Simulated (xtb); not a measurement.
# GFN0-xTB run of C2H4BFO (SMILES C=COBF)

Aim: the energy change on altering one bond length of C2H4BFO at GFN0-xTB, from 2 runs. 

The results are computed with xtb 6.7.1.

18 further runs of the same task are left out: 18 set aside as unsound or not needed.

### 1 The molecule

The species is C2H4BFO (9 atoms), meant as a singlet with charge 0. As SMILES, `C=COBF`. Geometry: relaxed at GFN2-xTB. This is one conformer, not always the lowest.

Bond lengths: C1–C2 1.321 Å, C2–O3 1.360 Å, O3–B4 1.330 Å, B4–F5 1.324 Å, C1–H6 1.075 Å, C1–H7 1.073 Å, C2–H8 1.086 Å, B4–H9 1.178 Å. Angles: C1–C2–O3 121.6°, C2–O3–B4 125.4°, O3–B4–F5 115.6°, C1–C2–H8 122.8°, O3–C2–H8 115.6°, C2–C1–H6 121.1°, C2–C1–H7 120.8°, O3–B4–H9 126.2°, F5–B4–H9 118.2°, H6–C1–H7 118.0°.

### 2 Energy and gradient at GFN0-xTB

Contents of .CHRG:

```
0
```

Contents of .UHF:

```
0
```

Contents of mol.xyz:

```xyz
9

C      1.749570     0.018780    -0.362610
C      0.563490    -0.200440     0.177010
O     -0.571300     0.326970    -0.356030
B     -1.799360     0.158040     0.125970
F     -2.767000     0.762370    -0.546710
H      1.855740     0.624090    -1.244920
H      2.636400    -0.406380     0.066600
H      0.424810    -0.811510     1.063620
H     -2.092350    -0.471920     1.077080
```

Started as:

```
xtb --json --grad --gfn 0 -- mol.xyz > run.log
```

Standard output:

```text
* xtb version 6.7.1
   ID    Z sym.   atoms
    1    6 C      1, 2
    2    8 O      3
    3    5 B      4
    4    9 F      5
    5    1 H      6-9

           -------------------------------------------------
          |                Calculation Setup                |
           -------------------------------------------------

          program call               : xtb --json --grad --gfn 0 -- mol.xyz
          coordinate file            : mol.xyz
          omp threads                :                     1

           -------------------------------------------------
          |                 G F N 0 - x T B                 |
           -------------------------------------------------

      * Hamiltonian:
        H0-scaling (s, p, d)           2.000000    2.486800    2.270000
        zeta-weighting                 1.000000
      * Dispersion:
        s8                             2.850000
        a1                             0.800000
        a2                             4.600000
        s9                             0.000000
      * Repulsion:
        kExp                           1.500000
        rExp                           1.000000
      * Coulomb:
        alpha                          0.000000
        third order                    atomic
        anisotropic                    false
      * Polar bond correction:
        rad-shift                      0.053700
        strength                      -0.012900
        en-exp                         3.484700
        en-scale                       0.509700

          ...................................................
          :                      SETUP                      :
          :.................................................:
          :  # basis functions                  28          :
          :  # atomic orbitals                  28          :
          :  # shells                           18          :
          :  # electrons                        28          :
          :  electronic temp.          300.0000000     K    :
          :  accuracy                    1.0000000          :
          :  -> integral cutoff          0.2500000E+02      :
          :  -> integral neglect         0.1000000E-07      :
          ...................................................
  Checking positiv definite overlap ...  done.

         #    Occupation            Energy/Eh            Energy/eV
      -------------------------------------------------------------
         1        2.0000           -0.8158736             -22.2011
       ...           ...                  ...                  ...
         8        2.0000           -0.5044671             -13.7272
         9        2.0000           -0.4910969             -13.3634
        10        2.0000           -0.4573048             -12.4439
        11        2.0000           -0.4495917             -12.2340
        12        2.0000           -0.4457967             -12.1307
        13        2.0000           -0.4297873             -11.6951
        14        2.0000           -0.4108157             -11.1789 (HOMO)
        15                         -0.2454416              -6.6788 (LUMO)
        16                         -0.1883406              -5.1250
        17                         -0.1376416              -3.7454
        18                         -0.1102034              -2.9988
        19                         -0.0958343              -2.6078
       ...                                ...                  ...
        28                          0.5439992              14.8030
      -------------------------------------------------------------
                  HL-Gap            0.1653741 Eh            4.5001 eV
             Fermi-level            0.0000000 Eh            0.0000 eV

 EHT (total)                   0 d,  0 h,  0 min,  0.001 sec
 EHT setup                      ...        0 min,  0.000 sec (  4.571%)
 Coordination number            ...        0 min,  0.000 sec (  2.969%)
 EEQ model density              ...        0 min,  0.000 sec (  2.235%)
 D4 Dispersion                  ...        0 min,  0.000 sec (  9.749%)
 Integral evaluation            ...        0 min,  0.000 sec ( 23.567%)
 Cholesky factorization         ...        0 min,  0.000 sec (  1.837%)
 Zeroth order Hamiltonian       ...        0 min,  0.000 sec ( 17.454%)
 Gradient calculation           ...        0 min,  0.000 sec ( 33.066%)

         :::::::::::::::::::::::::::::::::::::::::::::::::::::
         ::                     SUMMARY                     ::
         :::::::::::::::::::::::::::::::::::::::::::::::::::::
         :: total energy             -14.958572939535 Eh    ::
         :: gradient norm              0.048407801108 Eh/a0 ::
         :: HOMO-LUMO gap              4.500058876862 eV    ::
         ::.................................................::
         :: H0 energy                -15.069040056055 Eh    ::
         :: repulsion energy           0.181940666174 Eh    ::
         :: electrostat energy        -0.040159653225 Eh    ::
         :: -> Gsolv                   0.000000000000 Eh    ::
         ::    -> Gsasa                0.000000000000 Eh    ::
         ::    -> Gshift               0.000000000000 Eh    ::
         :: dispersion energy         -0.001745949672 Eh    ::
         :: short-range corr.         -0.029567946758 Eh    ::
         :: add. restraining           0.000000000000 Eh    ::
         :: total charge              -0.000000000000 e     ::
         :::::::::::::::::::::::::::::::::::::::::::::::::::::

           -------------------------------------------------
          |                Property Printout                |
           -------------------------------------------------

    * Orbital Energies and Occupations

         #    Occupation            Energy/Eh            Energy/eV
      -------------------------------------------------------------
         1        2.0000           -0.8158736             -22.2011
         2        2.0000           -0.6816302             -18.5481
         3        2.0000           -0.6365853             -17.3224
         4        2.0000           -0.5971375             -16.2489
         5        2.0000           -0.5653786             -15.3847
         6        2.0000           -0.5320148             -14.4769
         7        2.0000           -0.5170397             -14.0694
         8        2.0000           -0.5044671             -13.7272
         9        2.0000           -0.4910969             -13.3634
        10        2.0000           -0.4573048             -12.4439
        11        2.0000           -0.4495917             -12.2340
        12        2.0000           -0.4457967             -12.1307
        13        2.0000           -0.4297873             -11.6951
        14        2.0000           -0.4108157             -11.1789 (HOMO)
        15                         -0.2454416              -6.6788 (LUMO)
        16                         -0.1883406              -5.1250
        17                         -0.1376416              -3.7454
        18                         -0.1102034              -2.9988
        19                         -0.0958343              -2.6078
        20                         -0.0832540              -2.2655
        21                         -0.0355730              -0.9680
        22                          0.1415006               3.8504
        23                          0.1928734               5.2484
        24                          0.2640990               7.1865
        25                          0.2883807               7.8472
       ...                                ...                  ...
        28                          0.5439992              14.8030
      -------------------------------------------------------------
                  HL-Gap            0.1653741 Eh            4.5001 eV
             Fermi-level            0.0000000 Eh            0.0000 eV

     #   Z          covCN         q      C6AA      α(0)
     1   6 C        2.835    -0.377    41.064    10.468
     2   6 C        2.785     0.158    25.954     8.318
     3   8 O        1.643    -0.259    18.174     5.766
     4   5 B        2.472     0.120    35.805    10.171
     5   9 F        0.722    -0.194    11.233     3.862
     6   1 H        0.926     0.207     1.066     1.614
     7   1 H        0.926     0.174     1.243     1.743
     8   1 H        0.925     0.074     2.044     2.236
     9   1 H        0.936     0.099     1.797     2.096

 Mol. C6AA /au·bohr⁶  :        889.296641
 Mol. C8AA /au·bohr⁸  :      22154.969412
 Mol. α(0) /au        :         46.273849

Wiberg/Mayer (AO) data.
largest (>0.10) Wiberg bond orders for each atom

 ---------------------------------------------------------------------------
     #   Z sym  total        # sym  WBO       # sym  WBO       # sym  WBO
 ---------------------------------------------------------------------------
     1   6 C    3.962 --     2 C    1.871     7 H    0.977     6 H    0.975
     2   6 C    3.949 --     1 C    1.871     3 O    1.100     8 H    0.963
     3   8 O    2.409 --     4 B    1.144     2 C    1.100
     4   5 B    3.005 --     3 O    1.144     5 F    0.924     9 H    0.882
     5   9 F    0.983 --     4 B    0.924
     6   1 H    0.991 --     1 C    0.975
     7   1 H    0.987 --     1 C    0.977
     8   1 H    0.984 --     2 C    0.963
     9   1 H    0.906 --     4 B    0.882
 ---------------------------------------------------------------------------

Topologies differ in total number of bonds
Writing topology from bond orders to xtbtopo.mol

 dipole moment from electron density (au)
     X       Y       Z
   0.2242  -0.3541   0.4628  total (Debye):    1.587

           -------------------------------------------------
          | TOTAL ENERGY              -14.958572939535 Eh   |
          | GRADIENT NORM               0.048407801108 Eh/α |
          | HOMO-LUMO GAP               4.500058876862 eV   |
           -------------------------------------------------

------------------------------------------------------------------------
------------------------------------------------------------------------
 total:
 * wall-time:     0 d,  0 h,  0 min,  0.007 sec
 *  cpu-time:     0 d,  0 h,  0 min,  0.007 sec
 * ratio c/w:     1.000 speedup
 SCF:
 * wall-time:     0 d,  0 h,  0 min,  0.001 sec
 *  cpu-time:     0 d,  0 h,  0 min,  0.001 sec
 * ratio c/w:     0.999 speedup
```

Standard error:

```text
normal termination of xtb
```

It took 0.021 s on 1 thread of AMD EPYC 9R45 (Zen 5), shared host.

(Part 1 of 2 ends here.)
